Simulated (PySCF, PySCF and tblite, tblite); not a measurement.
# C₂H₈F₄O₄Si₃: conformers and averaged spectra, part 2 of 4

PySCF and tblite. Atoms count from 0.

## 3. GFN2-xTB relaxation, conformer 3

Job settings and geometry (Å):

```
{"job": {"xc": "GFN2-xTB", "basis": "xTB", "kind": "relax"}, "charge": 0, "multiplicity": 1}
C     -1.555400     1.205800     0.835400
Si    -1.717800    -0.440000    -0.041800
C     -2.342100    -1.711000     1.199700
O     -2.771900    -0.313100    -1.324000
O     -0.259400    -0.925700    -0.661600
Si     1.291200    -1.143100    -0.164200
F      1.260300    -1.900000     1.242400
F      2.075200    -2.042300    -1.224000
O      2.079900     0.278200     0.030700
Si     2.979500     1.239500    -0.921000
O      3.283600     2.690200    -0.201500
F      4.388000     0.549100    -1.225800
F      2.216900     1.538600    -2.286600
H     -0.877300     1.141500     1.686100
H     -2.542300     1.548100     1.208100
H     -1.185000     1.973000     0.163800
H     -1.668200    -1.800100     2.049600
H     -3.334300    -1.417600     1.578600
H     -2.450600    -2.686200     0.730200
H     -2.733200    -1.044500    -1.953200
H      3.853900     3.276500    -0.721600
```

Standard output:

```text
step      E/eV     max force
  0   -1341.48619    2.078
  1   -1341.64499    0.618
  2   -1341.68198    0.389
  3   -1341.70704    0.384
  4   -1341.72272    0.320
  5   -1341.73742    0.308
  6   -1341.75352    0.398
  7   -1341.76761    0.375
  8   -1341.77880    0.246
  9   -1341.78798    0.225
 10   -1341.79648    0.229
 11   -1341.80310    0.227
 12   -1341.80817    0.184
 13   -1341.81265    0.165
 14   -1341.81725    0.251
 15   -1341.82232    0.273
 16   -1341.82727    0.172
 17   -1341.83112    0.129
 18   -1341.83386    0.090
 19   -1341.83556    0.095
 20   -1341.83683    0.082
 21   -1341.83827    0.092
 22   -1341.84025    0.126
 23   -1341.84279    0.172
 24   -1341.84523    0.133
 25   -1341.84699    0.101
 26   -1341.84839    0.086
 27   -1341.84982    0.137
 28   -1341.85114    0.135
 29   -1341.85200    0.076
 30   -1341.85248    0.043
 31   -1341.85286    0.048
 32   -1341.85334    0.073
 33   -1341.85386    0.064
 34   -1341.85426    0.035
 35   -1341.85426    0.035
 36   -1341.85442    0.031
 37   -1341.85481    0.030
 38   -1341.85489    0.025
 39   -1341.85508    0.026
 40   -1341.85520    0.032
 41   -1341.85543    0.039
 42   -1341.85565    0.038
 43   -1341.85583    0.030
 44   -1341.85598    0.025
 45   -1341.85617    0.044
 46   -1341.85641    0.048
 47   -1341.85664    0.034
 48   -1341.85680    0.029
 49   -1341.85693    0.027
 50   -1341.85711    0.046
 51   -1341.85734    0.054
 52   -1341.85762    0.040
 53   -1341.85786    0.037
 54   -1341.85807    0.033
 55   -1341.85827    0.034
 56   -1341.85846    0.035
 57   -1341.85866    0.039
 58   -1341.85885    0.035
 59   -1341.85904    0.037
 60   -1341.85922    0.039
 61   -1341.85938    0.032
 62   -1341.85955    0.029
 63   -1341.85979    0.038
 64   -1341.86017    0.054
 65   -1341.86065    0.055
 66   -1341.86115    0.071
 67   -1341.86159    0.067
 68   -1341.86211    0.057
 69   -1341.86253    0.041
 70   -1341.86300    0.044
 71   -1341.86339    0.045
 72   -1341.86391    0.073
 73   -1341.86452    0.077
 74   -1341.86513    0.049
 75   -1341.86548    0.042
 76   -1341.86569    0.053
 77   -1341.86519    0.118
 78   -1341.86616    0.056
 79   -1341.86647    0.051
 80   -1341.86812    0.110
 81   -1341.86860    0.067
 82   -1341.86908    0.067
 83   -1341.86483    0.449
 84   -1341.87161    0.072
 85   -1341.87262    0.044
 86   -1341.86215    0.579
 87   -1341.87353    0.035
 88   -1341.87411    0.032
 89   -1341.87190    0.336
 90   -1341.87520    0.042
 91   -1341.87572    0.057
 92   -1341.87619    0.201
 93   -1341.87714    0.078
 94   -1341.87770    0.057
 95   -1341.87917    0.038
 96   -1341.87946    0.040
 97   -1341.87984    0.040
 98   -1341.88028    0.038
 99   -1341.88082    0.045
100   -1341.88124    0.048
101   -1341.88161    0.103
102   -1341.88224    0.063
103   -1341.88293    0.050
104   -1341.88377    0.085
105   -1341.88501    0.087
106   -1341.88633    0.086
107   -1341.88743    0.054
108   -1341.88826    0.062
109   -1341.88864    0.071
110   -1341.88904    0.059
111   -1341.88962    0.056
112   -1341.89291    0.090
113   -1341.89389    0.122
114   -1341.89529    0.093
115   -1341.89667    0.081
116   -1341.89820    0.099
117   -1341.90000    0.101
118   -1341.90218    0.145
119   -1341.90419    0.089
120   -1341.90550    0.171
121   -1341.90647    0.077
122   -1341.90741    0.072
123   -1341.90910    0.082
124   -1341.91041    0.080
125   -1341.91242    0.075
126   -1341.91384    0.103
127   -1341.91505    0.063
128   -1341.91615    0.073
129   -1341.91719    0.062
130   -1341.91808    0.057
131   -1341.91865    0.046
132   -1341.91919    0.051
133   -1341.91979    0.054
134   -1341.92027    0.042
135   -1341.92057    0.028
136   -1341.92075    0.027
137   -1341.92094    0.024
138   -1341.92115    0.031
139   -1341.92135    0.034
140   -1341.92156    0.032
141   -1341.92181    0.033
142   -1341.92214    0.040
143   -1341.92251    0.038
144   -1341.92279    0.042
145   -1341.92298    0.043
146   -1341.92316    0.042
147   -1341.92345    0.044
[... 76 lines left out ...]
237   -1341.99133    0.030
238   -1341.99147    0.029
239   -1341.99156    0.020
240   -1341.99161    0.016
241   -1341.99167    0.014
242   -1341.99172    0.015
243   -1341.99175    0.013
244   -1341.99178    0.014
245   -1341.99182    0.015
246   -1341.99187    0.014
247   -1341.99191    0.013
248   -1341.99194    0.015
249   -1341.99198    0.015
250   -1341.99203    0.020
251   -1341.99209    0.022
252   -1341.99215    0.018
253   -1341.99221    0.017
254   -1341.99228    0.017
255   -1341.99236    0.023
256   -1341.99247    0.032
257   -1341.99256    0.030
258   -1341.99266    0.022
259   -1341.99275    0.022
260   -1341.99286    0.029
261   -1341.99296    0.024
262   -1341.99304    0.022
263   -1341.99311    0.017
264   -1341.99319    0.028
265   -1341.99329    0.034
266   -1341.99340    0.030
267   -1341.99347    0.017
268   -1341.99352    0.021
269   -1341.99357    0.021
270   -1341.99365    0.024
271   -1341.99371    0.021
272   -1341.99377    0.014
273   -1341.99381    0.013
274   -1341.99385    0.014
275   -1341.99388    0.012
276   -1341.99391    0.010
277   -1341.99395    0.013
278   -1341.99399    0.017
279   -1341.99404    0.020
280   -1341.99408    0.016
281   -1341.99411    0.014
282   -1341.99416    0.015
283   -1341.99423    0.020
284   -1341.99431    0.029
285   -1341.99439    0.026
286   -1341.99446    0.017
287   -1341.99453    0.021
288   -1341.99460    0.024
289   -1341.99465    0.018
290   -1341.99470    0.015
291   -1341.99474    0.014
292   -1341.99478    0.023
293   -1341.99485    0.027
294   -1341.99492    0.022
295   -1341.99499    0.020
296   -1341.99505    0.016
297   -1341.99510    0.020
298   -1341.99514    0.019
299   -1341.99519    0.014
300   -1341.99522    0.009
301   -1341.99524    0.010
302   -1341.99526    0.011
303   -1341.99528    0.014
304   -1341.99531    0.015
305   -1341.99534    0.014
306   -1341.99537    0.011
307   -1341.99539    0.013
308   -1341.99542    0.014
309   -1341.99545    0.012
310   -1341.99549    0.014
311   -1341.99553    0.019
312   -1341.99557    0.021
313   -1341.99561    0.019
314   -1341.99565    0.016
315   -1341.99570    0.016
316   -1341.99576    0.020
317   -1341.99583    0.025
318   -1341.99591    0.027
319   -1341.99597    0.018
320   -1341.99605    0.023
321   -1341.99614    0.029
322   -1341.99628    0.036
323   -1341.99642    0.042
324   -1341.99657    0.032
325   -1341.99665    0.054
326   -1341.99684    0.041
327   -1341.99700    0.032
328   -1341.99723    0.034
329   -1341.99734    0.027
330   -1341.99747    0.028
331   -1341.99765    0.030
332   -1341.99781    0.036
333   -1341.99807    0.033
334   -1341.99828    0.042
335   -1341.99849    0.029
336   -1341.99871    0.032
337   -1341.99916    0.041
338   -1341.99953    0.043
339   -1342.00006    0.052
340   -1342.00052    0.071
341   -1341.99987    0.175
342   -1342.00149    0.079
343   -1342.00198    0.040
344   -1342.00263    0.050
345   -1342.00350    0.132
346   -1342.00411    0.055
347   -1342.00453    0.051
348   -1342.00553    0.088
349   -1342.00598    0.059
350   -1342.00644    0.058
351   -1342.00697    0.092
352   -1342.00750    0.072
353   -1342.00826    0.067
354   -1342.00880    0.071
355   -1342.00937    0.056
356   -1342.00982    0.062
357   -1342.01009    0.074
358   -1342.01047    0.037
359   -1342.01073    0.029
360   -1342.01121    0.048
361   -1342.01150    0.062
362   -1342.01198    0.068
363   -1342.01232    0.070
364   -1342.01270    0.053
365   -1342.01309    0.049
366   -1342.01345    0.039
367   -1342.01373    0.033
368   -1342.01389    0.050
369   -1342.01417    0.044
370   -1342.01443    0.037
371   -1342.01465    0.053
372   -1342.01482    0.029
373   -1342.01502    0.029
374   -1342.01523    0.024
375   -1342.01534    0.019
376   -1342.01541    0.019
377   -1342.01548    0.025
378   -1342.01556    0.025
379   -1342.01565    0.028
380   -1342.01576    0.028
381   -1342.01588    0.032
382   -1342.01601    0.027
383   -1342.01612    0.025
384   -1342.01624    0.024
385   -1342.01636    0.026
386   -1342.01648    0.025
387   -1342.01658    0.032
388   -1342.01665    0.030
389   -1342.01673    0.021
390   -1342.01678    0.019
391   -1342.01685    0.015
392   -1342.01688    0.015
393   -1342.01693    0.013
394   -1342.01695    0.012
395   -1342.01698    0.013
396   -1342.01701    0.016
397   -1342.01703    0.014
398   -1342.01704    0.010
399   -1342.01705    0.005
400   -1342.01706    0.008
401   -1342.01707    0.010
402   -1342.01709    0.010
403   -1342.01710    0.008
404   -1342.01711    0.008
405   -1342.01712    0.007
406   -1342.01713    0.010
407   -1342.01714    0.010
408   -1342.01716    0.007
409   -1342.01717    0.009
410   -1342.01718    0.007
411   -1342.01719    0.007
412   -1342.01719    0.005
413   -1342.01720    0.007
414   -1342.01721    0.007
415   -1342.01721    0.005
416   -1342.01722    0.004
417   -1342.01722    0.004
418   -1342.01722    0.004
419   -1342.01723    0.004
```

Relaxing gained 0.531 eV and moved the atoms by 1.17 Å on average (rms).

GFN2-xTB relaxation, conformer 4:

Job settings and geometry (Å):

```
{"job": {"xc": "GFN2-xTB", "basis": "xTB", "kind": "relax"}, "charge": 0, "multiplicity": 1}
C     -1.249100    -0.531200    -1.675100
Si    -1.669200    -1.029300     0.073300
C     -3.011700     0.085300     0.728600
O     -2.183200    -2.611800     0.107400
O     -0.326900    -0.959400     1.067000
Si     0.834500     0.137300     1.465500
F      0.126800     1.535500     1.786500
F      1.607600    -0.381700     2.775500
O      1.914000     0.343500     0.251100
Si     3.337600     1.109400     0.100800
O      3.837500     1.131800    -1.478700
F      3.217400     2.621800     0.587700
F      4.461500     0.361100     0.954300
H     -0.924100     0.513400    -1.717300
H     -2.138900    -0.624200    -2.316700
H     -0.461800    -1.154000    -2.069500
H     -3.284000    -0.171200     1.756900
H     -2.701100     1.129200     0.711500
H     -3.920400     0.003000     0.114000
H     -2.182100    -3.039700     0.996100
H      4.706700     1.548000    -1.591400
```

Standard output:

```text
step      E/eV     max force
  0   -1341.42297    2.132
  1   -1341.62775    0.691
  2   -1341.67008    0.401
  3   -1341.69524    0.397
  4   -1341.70959    0.286
  5   -1341.72423    0.357
  6   -1341.74372    0.443
  7   -1341.75963    0.434
  8   -1341.76968    0.216
  9   -1341.77572    0.220
 10   -1341.78128    0.185
 11   -1341.78623    0.179
 12   -1341.79038    0.163
 13   -1341.79449    0.174
 14   -1341.79897    0.211
 15   -1341.80355    0.222
 16   -1341.80748    0.141
 17   -1341.81045    0.097
 18   -1341.81270    0.114
 19   -1341.81428    0.114
 20   -1341.81544    0.068
 21   -1341.81676    0.090
 22   -1341.81873    0.138
 23   -1341.82156    0.216
 24   -1341.82454    0.197
 25   -1341.82669    0.104
 26   -1341.82812    0.112
 27   -1341.82971    0.123
 28   -1341.83166    0.177
 29   -1341.83325    0.145
 30   -1341.83415    0.064
 31   -1341.83470    0.064
 32   -1341.83536    0.070
 33   -1341.83632    0.110
 34   -1341.83722    0.091
 35   -1341.83769    0.044
 36   -1341.83790    0.037
 37   -1341.83790    0.037
 38   -1341.83799    0.033
 39   -1341.83837    0.035
 40   -1341.83844    0.027
 41   -1341.83858    0.027
 42   -1341.83868    0.034
 43   -1341.83887    0.057
 44   -1341.83909    0.062
 45   -1341.83934    0.042
 46   -1341.83955    0.028
 47   -1341.83975    0.032
 48   -1341.83999    0.051
 49   -1341.84026    0.052
 50   -1341.84049    0.031
 51   -1341.84064    0.024
 52   -1341.84074    0.024
 53   -1341.84083    0.023
 54   -1341.84093    0.021
 55   -1341.84101    0.022
 56   -1341.84109    0.022
 57   -1341.84116    0.024
 58   -1341.84123    0.023
 59   -1341.84130    0.018
 60   -1341.84136    0.016
 61   -1341.84141    0.020
 62   -1341.84146    0.018
 63   -1341.84153    0.020
 64   -1341.84160    0.018
 65   -1341.84166    0.015
 66   -1341.84170    0.016
 67   -1341.84174    0.014
 68   -1341.84178    0.016
 69   -1341.84182    0.016
 70   -1341.84187    0.016
 71   -1341.84191    0.016
 72   -1341.84194    0.014
 73   -1341.84198    0.016
 74   -1341.84203    0.017
 75   -1341.84206    0.013
 76   -1341.84210    0.014
 77   -1341.84213    0.015
 78   -1341.84216    0.012
 79   -1341.84218    0.010
 80   -1341.84220    0.011
 81   -1341.84223    0.013
 82   -1341.84225    0.015
 83   -1341.84228    0.013
 84   -1341.84230    0.009
 85   -1341.84232    0.012
 86   -1341.84234    0.013
 87   -1341.84236    0.013
 88   -1341.84238    0.009
 89   -1341.84239    0.008
 90   -1341.84240    0.011
 91   -1341.84242    0.012
 92   -1341.84244    0.012
 93   -1341.84246    0.007
 94   -1341.84246    0.006
 95   -1341.84247    0.009
 96   -1341.84249    0.012
 97   -1341.84252    0.014
 98   -1341.84254    0.010
 99   -1341.84255    0.007
100   -1341.84256    0.009
101   -1341.84258    0.011
102   -1341.84261    0.015
103   -1341.84264    0.017
104   -1341.84267    0.010
105   -1341.84268    0.009
106   -1341.84269    0.009
107   -1341.84271    0.009
108   -1341.84273    0.019
109   -1341.84277    0.016
110   -1341.84281    0.024
111   -1341.84287    0.017
112   -1341.84294    0.017
113   -1341.84299    0.022
114   -1341.84304    0.028
115   -1341.84310    0.027
116   -1341.84315    0.019
117   -1341.84320    0.017
118   -1341.84326    0.013
119   -1341.84331    0.014
120   -1341.84334    0.050
121   -1341.84336    0.021
122   -1341.84340    0.018
123   -1341.84344    0.022
124   -1341.84352    0.020
125   -1341.84356    0.019
126   -1341.84360    0.013
127   -1341.84363    0.015
128   -1341.84368    0.025
129   -1341.84373    0.030
130   -1341.84378    0.021
131   -1341.84382    0.014
132   -1341.84386    0.019
133   -1341.84391    0.015
134   -1341.84395    0.017
135   -1341.84397    0.012
136   -1341.84400    0.010
137   -1341.84401    0.014
138   -1341.84404    0.013
139   -1341.84407    0.011
140   -1341.84410    0.009
141   -1341.84412    0.012
142   -1341.84416    0.017
143   -1341.84420    0.019
144   -1341.84425    0.015
145   -1341.84428    0.012
146   -1341.84433    0.012
147   -1341.84438    0.019
[... 76 lines left out ...]
355   -1341.89911    0.013
356   -1341.89913    0.011
357   -1341.89915    0.010
358   -1341.89917    0.013
359   -1341.89919    0.009
360   -1341.89920    0.009
361   -1341.89923    0.010
362   -1341.89924    0.008
363   -1341.89926    0.008
364   -1341.89927    0.007
365   -1341.89928    0.009
366   -1341.89930    0.007
367   -1341.89931    0.007
368   -1341.89931    0.005
369   -1341.89932    0.006
370   -1341.89933    0.007
371   -1341.89934    0.006
372   -1341.89935    0.007
373   -1341.89937    0.009
374   -1341.89938    0.012
375   -1341.89941    0.014
376   -1341.89944    0.015
377   -1341.89948    0.018
378   -1341.89953    0.021
379   -1341.89958    0.022
380   -1341.89964    0.021
381   -1341.89970    0.020
382   -1341.89976    0.023
383   -1341.89982    0.034
384   -1341.89988    0.029
385   -1341.89998    0.026
386   -1341.90006    0.036
387   -1341.90016    0.029
388   -1341.90029    0.027
389   -1341.90040    0.033
390   -1341.90049    0.039
391   -1341.90049    0.061
392   -1341.90068    0.032
393   -1341.90077    0.020
394   -1341.90098    0.047
395   -1341.90112    0.068
396   -1341.90143    0.082
397   -1341.90185    0.068
398   -1341.90226    0.076
399   -1341.90245    0.083
400   -1341.90285    0.058
401   -1341.90304    0.080
402   -1341.90340    0.043
403   -1341.90381    0.063
404   -1341.90417    0.071
405   -1341.90464    0.039
406   -1341.90477    0.082
407   -1341.90510    0.062
408   -1341.90529    0.031
409   -1341.90565    0.056
410   -1341.90609    0.070
411   -1341.90644    0.064
412   -1341.90684    0.052
413   -1341.90712    0.039
414   -1341.90738    0.041
415   -1341.90761    0.044
416   -1341.90781    0.055
417   -1341.90805    0.058
418   -1341.90840    0.072
419   -1341.90868    0.040
420   -1341.90901    0.051
421   -1341.90940    0.044
422   -1341.90969    0.052
423   -1341.90999    0.043
424   -1341.91029    0.057
425   -1341.91077    0.062
426   -1341.91142    0.051
427   -1341.91207    0.065
428   -1341.91313    0.058
429   -1341.91351    0.116
430   -1341.91368    0.096
431   -1341.91458    0.054
432   -1341.91511    0.064
433   -1341.91597    0.084
434   -1341.91677    0.055
435   -1341.91758    0.112
436   -1341.91825    0.089
437   -1341.91903    0.070
438   -1341.91969    0.077
439   -1341.92034    0.055
440   -1341.92074    0.051
441   -1341.92135    0.053
442   -1341.92224    0.053
443   -1341.92290    0.056
444   -1341.92341    0.047
445   -1341.92393    0.052
446   -1341.92448    0.055
447   -1341.92493    0.050
448   -1341.92519    0.051
449   -1341.92560    0.053
450   -1341.92603    0.078
451   -1341.92668    0.098
452   -1341.92738    0.086
453   -1341.92796    0.070
454   -1341.92832    0.068
455   -1341.92866    0.044
456   -1341.92896    0.035
457   -1341.92937    0.035
458   -1341.92958    0.047
459   -1341.92997    0.043
460   -1341.93044    0.047
461   -1341.93073    0.032
462   -1341.93097    0.037
463   -1341.93116    0.036
464   -1341.93140    0.051
465   -1341.93157    0.027
466   -1341.93173    0.026
467   -1341.93188    0.027
468   -1341.93198    0.029
469   -1341.93211    0.018
470   -1341.93219    0.022
471   -1341.93224    0.021
472   -1341.93230    0.021
473   -1341.93238    0.022
474   -1341.93245    0.018
475   -1341.93252    0.018
476   -1341.93262    0.021
477   -1341.93275    0.025
478   -1341.93289    0.026
479   -1341.93302    0.026
480   -1341.93312    0.021
481   -1341.93322    0.025
482   -1341.93333    0.024
483   -1341.93343    0.018
484   -1341.93348    0.019
485   -1341.93353    0.015
486   -1341.93358    0.015
487   -1341.93362    0.013
488   -1341.93366    0.012
489   -1341.93370    0.013
490   -1341.93375    0.015
491   -1341.93379    0.015
492   -1341.93382    0.014
493   -1341.93385    0.012
494   -1341.93387    0.010
495   -1341.93389    0.008
496   -1341.93391    0.007
497   -1341.93393    0.008
498   -1341.93395    0.009
499   -1341.93397    0.013
500   -1341.93400    0.013
501   -1341.93401    0.008
502   -1341.93403    0.007
503   -1341.93405    0.008
504   -1341.93406    0.010
505   -1341.93408    0.009
506   -1341.93409    0.009
507   -1341.93411    0.011
508   -1341.93414    0.013
509   -1341.93417    0.016
510   -1341.93419    0.010
511   -1341.93420    0.011
512   -1341.93422    0.013
513   -1341.93424    0.015
514   -1341.93426    0.016
515   -1341.93430    0.016
516   -1341.93434    0.020
517   -1341.93439    0.019
518   -1341.93446    0.018
519   -1341.93452    0.018
520   -1341.93458    0.023
521   -1341.93464    0.027
522   -1341.93472    0.023
523   -1341.93480    0.022
524   -1341.93486    0.021
525   -1341.93494    0.025
526   -1341.93505    0.030
527   -1341.93519    0.028
528   -1341.93532    0.027
529   -1341.93543    0.021
530   -1341.93551    0.025
531   -1341.93564    0.029
532   -1341.93580    0.031
533   -1341.93595    0.045
534   -1341.93610    0.031
535   -1341.93628    0.034
536   -1341.93643    0.031
537   -1341.93657    0.039
```

Diagnosis: The run ended before it met its thresholds. Numbers from the part that failed are no properties of the molecule.

(Continued in part 3 of 4.)
